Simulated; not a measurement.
# MoSe: a scan of the volume

Aim, for MoSe: follow the energy without spin against volume.

Program: an electronic-structure code. Level of theory: DFT r2SCAN+U, scalar-relativistic, plane waves, PAW. These are calculated values, not measurements.

6 further runs of the same task are left out: 6 that didn't finish. Runs told in other sessions of the task aren't counted.

## Step 1: The system as given

Symmetry: P6_3/mmc, No. 194, hexagonal system. Conventional cell: a = 4.005 Å, b = 4.005 Å, c = 6.819 Å, α = 90.00°, β = 90.00°, γ = 120.00°. Mo (site symmetry -3m) is surrounded by 6 Se at 2.87 Å. Se (site symmetry -6m2) is surrounded by 6 Mo at 2.87 Å.

As a file:

```cif
data_structure
_symmetry_space_group_name_H-M 'P 1'
_symmetry_Int_Tables_number 1
_cell_length_a 4.0051
_cell_length_b 4.0051
_cell_length_c 6.8191
_cell_angle_alpha 90.000
_cell_angle_beta 90.000
_cell_angle_gamma 120.000
_cell_volume 94.73
loop_
_atom_site_label
_atom_site_type_symbol
_atom_site_fract_x
_atom_site_fract_y
_atom_site_fract_z
_atom_site_occupancy
Mo1 Mo 0.00000 0.00000 0.00000 1
Mo2 Mo 0.00000 0.00000 0.50000 1
Se1 Se 0.33333 0.66667 0.25000 1
Se2 Se 0.66667 0.33333 0.75000 1
```

It is the result of an earlier relaxation at this level (volume 23.68 Å³/atom; gap on the mesh: none (metal), site moments up to 3.5 μB).

This is a hypothetical structure, made by putting the elements on a prototype's sites.

## Step 2: V/V0 = 0.8, start: no spin polarisation

input.yaml reads:

```yaml
crystal:
  lattice:
    - [3.7179816216, 0.0, 0.0]
    - [-1.8589908108, 3.2198665351, 0.0]
    - [0.0, 0.0, 6.3303255141]
  atoms:
    - { symbol: Mo, position: [0.0, 0.0, 0.0] }
    - { symbol: Mo, position: [0.0, 0.0, 0.5] }
    - { symbol: Se, position: [0.3333333333, 0.6666666667, 0.25] }
    - { symbol: Se, position: [0.6666666667, 0.3333333333, 0.75] }
basis:
  ecutwfc: 500
kpoints:
  mp_grid: { grid: [12, 12, 6] }
hamiltonian:
  xc: r2scan
  hubbard: { sites: [{ species: Mo, l: d, u_eff: 4.38 }] }
scf:
  occupations: { method: gaussian, width: 0.1 }
output:
  forces: true
  stress: true
  eigenvalues: true
  write_density: true
  write_potential: true
  elf: true
  volumetric_format: npy
```

Run with:

```console
$ dft run input.yaml --threads 1 --pin off --max-ram 2560MiB --backend cpu --events-out ev --progress --plain --runs-dir out
```

The program printed:

```text
Warning: RAYON_NUM_THREADS=1 ignored (pool sized by the plan → 1); use --threads N
Mo: projections on atomic orbitals take those of the free atom [Ar 3d10] 4s2 4p6 4d5 5s1, of charge +0.00 (hamiltonian.pseudopotentials.projection_atoms); the dataset's partial waves leave at most 6.0e-6 of an orbital's norm unspanned inside its sphere
Se: projections on atomic orbitals take those of the free atom [Ar] 3d10 4s2 4p4, of charge +0.00 (hamiltonian.pseudopotentials.projection_atoms); the dataset's partial waves leave at most 2.3e-6 of an orbital's norm unspanned inside its sphere
Engine: dft, x86_64-unknown-linux-gnu
Pseudopotentials: kind: paw
Pseudopotential: Mo, paw, valence charge 14, recommended cutoff 500 eV (meta_gga), Mo.paw
Pseudopotential: Se, paw, valence charge 16, recommended cutoff 500 eV (meta_gga), Se.paw
Functional definition: r2SCAN
  parameter k0 = 0.174
  parameter k1 = 0.065
  parameter a1 = 4.9479
  exchange = r2scan_x(k0 = k0, k1 = k1, a1 = a1)
  correlation = r2scan_c
Crystal: 4 atoms, lattice volume = 75.783 Å³
Basis set: ecut = 500 eV, 1931 PW (Γ), exchange–correlation on 120×120×192 points (64 copies of the dense FFT grid, shifted against one another)
Bands: 36, of which v1, the nominal top of the filled ones, is band 30 counted from 1 (29 counted from 0)
Symmetry: 24 space group operations
Space group: P63/mmc (ITA 194), of the structure as read, at distance tolerance 4.2e-5 Å
k-points: 76 of 864
Non-local potential: Mo, projectors of the file, l = 0: 3, l = 1: 2, l = 2: 2, l = 3: 1
Non-local potential: Se, projectors of the file, l = 0: 2, l = 1: 2, l = 2: 3, l = 3: 1
PAW form: soft (Blöchl's): semilocal exchange-correlation on the pseudo side does not see the compensation charge
PAW frozen core: Mo, regenerated for the run's functional (the file was generated under x = pbe(κ = 0.804, μ = 0.2195149727645171), c = pbe(β = 0.06672455060314922))
PAW frozen core: Se, regenerated for the run's functional (the file was generated under x = pbe(κ = 0.804, μ = 0.2195149727645171), c = pbe(β = 0.06672455060314922))
PAW one-centre angular grid: Mo, 590 points (default); XC on 160 Gauss nodes
PAW one-centre angular grid: Se, 590 points (default); XC on 160 Gauss nodes
Initial density: superposition of atomic densities (chi_scale 0.1, normalization cell, long waves of neutral atoms under a Hubbard term (reshape's long-wave potential 0.00 eV rms, cloud 2.74 Å wide))
Initial wavefunctions: pseudopotential atomic-orbital guess
Functional: x = r2scan, c = r2scan; τ floored in thin density (d = 2e-4 eV/Å³)
iter 1 solved again at ethr=2.06e-3 eV; its pass at ethr=3.10e-3 eV (dr2=1.24e0 eV) is discarded
SCF iter   1: F=—  HF=-20879.913607 eV  |F-HF|=—  |Δ(HF+E_count)|=         —  Δρ=4.38e-2  dr2=1.24e0  dr2_τ=8.02e-2  ethr=2.06e-3  ⟨swp⟩=1.0  Hψ=12704  notcnv=0
preconditioner: auto → Kerker (q_TF=auto, 2.624 Å⁻¹)  [metal: Δε(μ)=0.009 eV  Ē_g=7.312 eV  σ=0.100 eV  W_gap=0.05  n_scr=22 (ndim 8)  ℏωp=20.9 eV  f_vac=0.000  D(μ)=4.05/eV (n_scr^D=36)]
SCF iter   2: F=—  HF=-20880.364741 eV  |F-HF|=—  |Δ(HF+E_count)|=   4.51e-1  Δρ=3.36e-2  dr2=3.67e-1  dr2_τ=3.82e-2  ethr=2.06e-3  ⟨swp⟩=2.0  Hψ=3514  notcnv=0
SCF iter   3: F=—  HF=-20881.521026 eV  |F-HF|=—  |Δ(HF+E_count)|=    1.16e0  Δρ=2.49e-2  dr2=1.40e-1  dr2_τ=1.07e-2  ethr=6.12e-4  ⟨swp⟩=2.9  Hψ=5944  notcnv=0  defer=37
SCF iter   4: F=—  HF=-20882.148147 eV  |F-HF|=—  |Δ(HF+E_count)|=   6.27e-1  Δρ=1.29e-2  dr2=6.26e-2  dr2_τ=2.34e-3  ethr=2.34e-4  ⟨swp⟩=2.1  Hψ=5638  notcnv=0  defer=58
SCF iter   5: F=—  HF=-20882.280724 eV  |F-HF|=—  |Δ(HF+E_count)|=   1.33e-1  Δρ=5.89e-3  dr2=1.95e-2  dr2_τ=1.02e-3  ethr=1.04e-4  ⟨swp⟩=2.0  Hψ=5516  notcnv=0  defer=95
SCF iter   6: F=—  HF=-20882.286240 eV  |F-HF|=—  |Δ(HF+E_count)|=   5.52e-3  Δρ=2.77e-3  dr2=3.84e-3  dr2_τ=3.59e-4  ethr=3.25e-5  ⟨swp⟩=2.0  Hψ=5309  notcnv=0  defer=102
SCF iter   7: F=—  HF=-20882.291542 eV  |F-HF|=—  |Δ(HF+E_count)|=   5.30e-3  Δρ=1.33e-3  dr2=7.21e-4  dr2_τ=6.24e-5  ethr=6.41e-6  ⟨swp⟩=2.5  Hψ=4523  notcnv=0  defer=102
SCF iter   8: F=—  HF=-20882.292458 eV  |F-HF|=—  |Δ(HF+E_count)|=   9.16e-4  Δρ=4.74e-4  dr2=1.13e-4  dr2_τ=8.05e-6  ethr=1.20e-6  ⟨swp⟩=2.0  Hψ=4950  notcnv=0  defer=102
SCF iter   9: F=—  HF=-20882.292659 eV  |F-HF|=—  |Δ(HF+E_count)|=   2.01e-4  Δρ=1.60e-4  dr2=1.17e-5  dr2_τ=8.73e-7  ethr=1.88e-7  ⟨swp⟩=2.0  Hψ=4007  notcnv=0  defer=102
SCF iter  10: F=—  HF=-20882.292674 eV  |F-HF|=—  |Δ(HF+E_count)|=   1.46e-5  Δρ=9.13e-5  dr2=2.90e-6  dr2_τ=2.42e-7  ethr=1.95e-8  ⟨swp⟩=2.0  Hψ=4910  notcnv=0  defer=102
SCF iter  11: F=—  HF=-20882.292681 eV  |F-HF|=—  |Δ(HF+E_count)|=   6.90e-6  Δρ=3.73e-5  dr2=5.10e-7  dr2_τ=5.21e-8  ethr=4.83e-9  ⟨swp⟩=2.0  Hψ=4925  notcnv=0  defer=102
SCF iter  12: F=-20882.292682 eV  HF=-20882.292682 eV  |F-HF|=3.30e-8  |Δ(HF+E_count)|=   1.19e-6  Δρ=9.15e-6  dr2=4.19e-8  dr2_τ=9.76e-10  ethr=1.67e-10  ⟨swp⟩=11.0  Hψ=18230  notcnv=0
SCF 1 converged in 12 iterations: F = -20882.292682 eV  dr2 = 4.19e-8
SCF converged after 12 iterations
Free energy (F): -20882.292682 eV
Harris-Foulkes:  -20882.292682 eV  (|F-HF|=3.30e-8)
Internal energy: -20882.287718 eV  (E = F + TS)
E sigma→0 (E₀):  -20882.290200 eV
Entropy (-TS):   -0.004964 eV (-1.241 meV/atom)
Fermi energy:    14.471618 eV
--- Per-component energies (eV) ---
  E_band       = -913.574308
  E_kinetic    = 1123.591957
  E_local      = -6185.619427  (includes V_loc(G=0)·N_el)
  E_nonlocal   = -897.748644
  E_hartree    = 2807.042372
  E_xc         = -552.853208
  E_vxc        = -719.802925  (∫ρ·V_xc dr)
  E_hubbard    = 6.083203  (on-site DFT+U / exact-exchange correction)
  E_vhub       = -10.921074  (the Hubbard potential's part of the band-sum identity)
  E_paw        = -10288.065273  (= ΣΔE_a)
  E_vpaw       = 120.358704  (= ΣTr[D̂ρ^β])
  E_aug_tail   = -0.000414  (compensation charges beyond the density's cutoff)
  E_vtau       = 42.484390  (kinetic-family band-sum trace: ∫τ·v_τ [+ j·A + Jᵃ·Aᵃ] dr)
  E_ewald      = -6890.746338
  E_core_change = -3.971948  (= ΣΔE_core)
  E_smearing   = -0.004964  (= −TS)
  E_closure    = 0.000000  (closes the sum)
  Σ components = -20882.292682   (vs F -20882.292682, Δ=0.00e0)
--- Forces (eV/Å), atoms counted from 1 ---
  atom   1  Mo    -0.00000000     0.00000000    -0.00000000
  atom   2  Mo    -0.00000000     0.00000000     0.00000000
  atom   3  Se    -0.00000000    -0.00000000     0.00000000
  atom   4  Se     0.00000000    -0.00000000     0.00000000
  max |Σ_I F_I| component: 4.63e-18 eV/Å
--- Stress (GPa, compression-positive) ---
       -0.119124       0.000000      -0.000000
       -0.000000      -0.119124      -0.000000
       -0.000000       0.000000       6.051046
  P = ⅓ Tr σ = 1.9376 GPa (19.376 kbar)
--- Band table (eV; the first three rows and the last of 76) ---
  k-point 0: bands = ["-47.9339", "-47.9063", "-34.4830", "-34.4830", "-34.4828", "-34.4828", "-34.4758", "-34.4757", "-34.4728", "-34.4728", "-34.4728", "-34.4728", "-21.8738", "-21.6002", "-21.1116", "-21.1116", "-21.0806", "-21.0806", "-0.8688", "0.4648", "7.7994", "10.4646", "10.4646", "11.6363", "11.6363", "12.6386", "12.7905", "12.7905", "12.9957", "12.9957", "13.2234", "15.6738", "15.6738", "18.1839", "18.1919", "18.5571"]
  k-point 1: bands = ["-47.9327", "-47.9091", "-34.4830", "-34.4830", "-34.4828", "-34.4828", "-34.4758", "-34.4757", "-34.4728", "-34.4728", "-34.4728", "-34.4728", "-21.8551", "-21.6183", "-21.1095", "-21.1095", "-21.0828", "-21.0828", "-0.7953", "0.3524", "8.0466", "10.5573", "10.5573", "11.7188", "11.7188", "11.9439", "12.4183", "12.4183", "12.9804", "12.9804", "13.6831", "16.0321", "16.0321", "17.3529", "18.6570", "19.2514"]
  k-point 2: bands = ["-47.9291", "-47.9156", "-34.4830", "-34.4830", "-34.4829", "-34.4829", "-34.4758", "-34.4757", "-34.4728", "-34.4728", "-34.4727", "-34.4727", "-21.8045", "-21.6678", "-21.1040", "-21.1040", "-21.0885", "-21.0885", "-0.5862", "0.0687", "8.7242", "10.8298", "10.8298", "10.8330", "11.8225", "11.8225", "11.9559", "11.9559", "12.7022", "12.7022", "14.3600", "16.2575", "16.8794", "16.8794", "18.9027", "18.9027"]
  k-point 75: bands = ["-47.9181", "-47.9181", "-34.4836", "-34.4836", "-34.4830", "-34.4830", "-34.4754", "-34.4754", "-34.4718", "-34.4718", "-34.4717", "-34.4717", "-21.7167", "-21.7167", "-21.1523", "-21.1523", "-21.1506", "-21.1506", "0.6441", "0.6441", "8.3443", "8.3443", "9.4383", "9.4383", "10.3362", "10.3362", "12.1617", "12.1617", "14.8078", "14.8078", "16.0428", "16.0428", "17.0189", "17.0189", "19.6574", "19.6574"]
Occupation matrices written to <dir>
```

It took 27 s on 1 thread of Intel Xeon Platinum 8488C (Sapphire Rapids), shared host; peak memory 0.89 GiB.

Density in a lattice plane of the grid's cell (edges 3.72 and 6.33 Å, at 0.000 of the third edge), which holds Mo.

Values in e/Å³, 12 rows by 8 columns:
```
4.22 2.69 0.55 0.20 0.17 0.20 0.55 2.69
0.36 0.32 0.27 0.28 0.30 0.28 0.27 0.32
0.15 0.17 0.24 0.34 0.40 0.34 0.24 0.17
0.36 0.32 0.27 0.28 0.30 0.28 0.27 0.32
4.22 2.69 0.55 0.20 0.17 0.20 0.55 2.69
6.20 5.30 0.94 0.16 0.11 0.16 0.94 5.30
4.22 2.69 0.55 0.20 0.17 0.20 0.55 2.69
0.36 0.32 0.27 0.28 0.30 0.28 0.27 0.32
0.15 0.17 0.24 0.34 0.40 0.34 0.24 0.17
0.36 0.32 0.27 0.28 0.30 0.28 0.27 0.32
4.22 2.69 0.55 0.20 0.17 0.20 0.55 2.69
6.20 5.30 0.94 0.16 0.11 0.16 0.94 5.30
```
Columns run along the first of these edges and rows up along the second, over one cell in 8 and 12 even steps from the bottom left corner. Atoms in the plane (fractional): Mo at (0.00, 0.00), Mo at (0.00, 0.50).

ELF in the same plane.

Ten even steps from ' ' (0.06) to '@' (0.74):
```
##@@@@**::....::....::**@@@@
##%%##==::::======::::==##%%
......::--++**##**++--::....
    ..--++##%%%%%%##++--..  
  ..::++##%%%%%%%%%%##++::..
    ..--++##%%%%%%##++--..  
......::--++**##**++--::....
##%%##==::::======::::==##%%
##@@@@**::....::....::**@@@@
::**@@##::          ::##@@**
##@@@@**::....::....::**@@@@
##%%##==::::======::::==##%%
......::--++**##**++--::....
    ..--++##%%%%%%##++--..  
  ..::++##%%%%%%%%%%##++::..
    ..--++##%%%%%%##++--..  
......::--++**##**++--::....
##%%##==::::======::::==##%%
##@@@@**::....::....::**@@@@
::**@@##::          ::##@@**
```
Columns run along the first of these edges and rows up along the second, over one cell in 14 and 20 even steps from the bottom left corner. Atoms in the plane (fractional): Mo at (0.00, 0.00), Mo at (0.00, 0.50).

Both are smooth fields of the valence electrons: close to the nuclei they are not physical.

Outside the cores ELF peaks at 0.82 on the Se–Mo line, 0.9 Å from Se; 0.81 beside Se, off the lines to its neighbours, 1.0 Å from Se.

This run gives -5220.5726 eV/atom at zero smearing, pressure 1.94 GPa and no gap on the mesh. The log warns that the count of filled bands differs between k-points.

## Step 3: V/V0 = 0.86, start: no spin polarisation

Changes to input.yaml since step 2:

```diff
@@ -2,5 +2,5 @@
   lattice:
-    - [3.7179816216, 0.0, 0.0]
-    - [-1.8589908108, 3.2198665351, 0.0]
-    - [0.0, 0.0, 6.3303255141]
+    - [3.8086996566, 0.0, 0.0]
+    - [-1.9043498283, 3.298430658, 0.0]
+    - [0.0, 0.0, 6.4847842366]
   atoms:
@@ -23,5 +23 @@
   eigenvalues: true
-  write_density: true
-  write_potential: true
-  elf: true
-  volumetric_format: npy
```

Run with:

```console
$ dft run input.yaml --threads 1 --pin off --max-ram 2560MiB --backend cpu --events-out ev --progress --plain --runs-dir out
```

The program printed, shortened:

```text
Warning: RAYON_NUM_THREADS=1 ignored (pool sized by the plan → 1); use --threads N
Mo: projections on atomic orbitals take those of the free atom [Ar 3d10] 4s2 4p6 4d5 5s1, of charge +0.00 (hamiltonian.pseudopotentials.projection_atoms); the dataset's partial waves leave at most 6.0e-6 of an orbital's norm unspanned inside its sphere
[...]
  atom   1  Mo    -0.00000000    -0.00000000     0.00000000
  atom   2  Mo     0.00000000    -0.00000000     0.00000000
  atom   3  Se    -0.00000000    -0.00000000     0.00000000
  atom   4  Se    -0.00000000     0.00000000     0.00000000
[...]
--- Stress (GPa, compression-positive) ---
       -4.277434       0.000000       0.000000
        0.000000      -4.277434       0.000000
        0.000000       0.000000      -0.813586
  P = ⅓ Tr σ = -3.1228 GPa (-31.228 kbar)
--- Band table (eV; the first three rows and the last of 76) ---
[...]
Occupation matrices written to <dir>
```

Wall time 26 s (1 thread of Intel Xeon Platinum 8488C (Sapphire Rapids), shared host); peak memory 0.92 GiB.

This run gives -5220.5656 eV/atom at zero smearing, pressure -3.12 GPa and no gap on the mesh. The log warns that the count of filled bands differs between k-points.

(Part 1 of 3 ends here.)
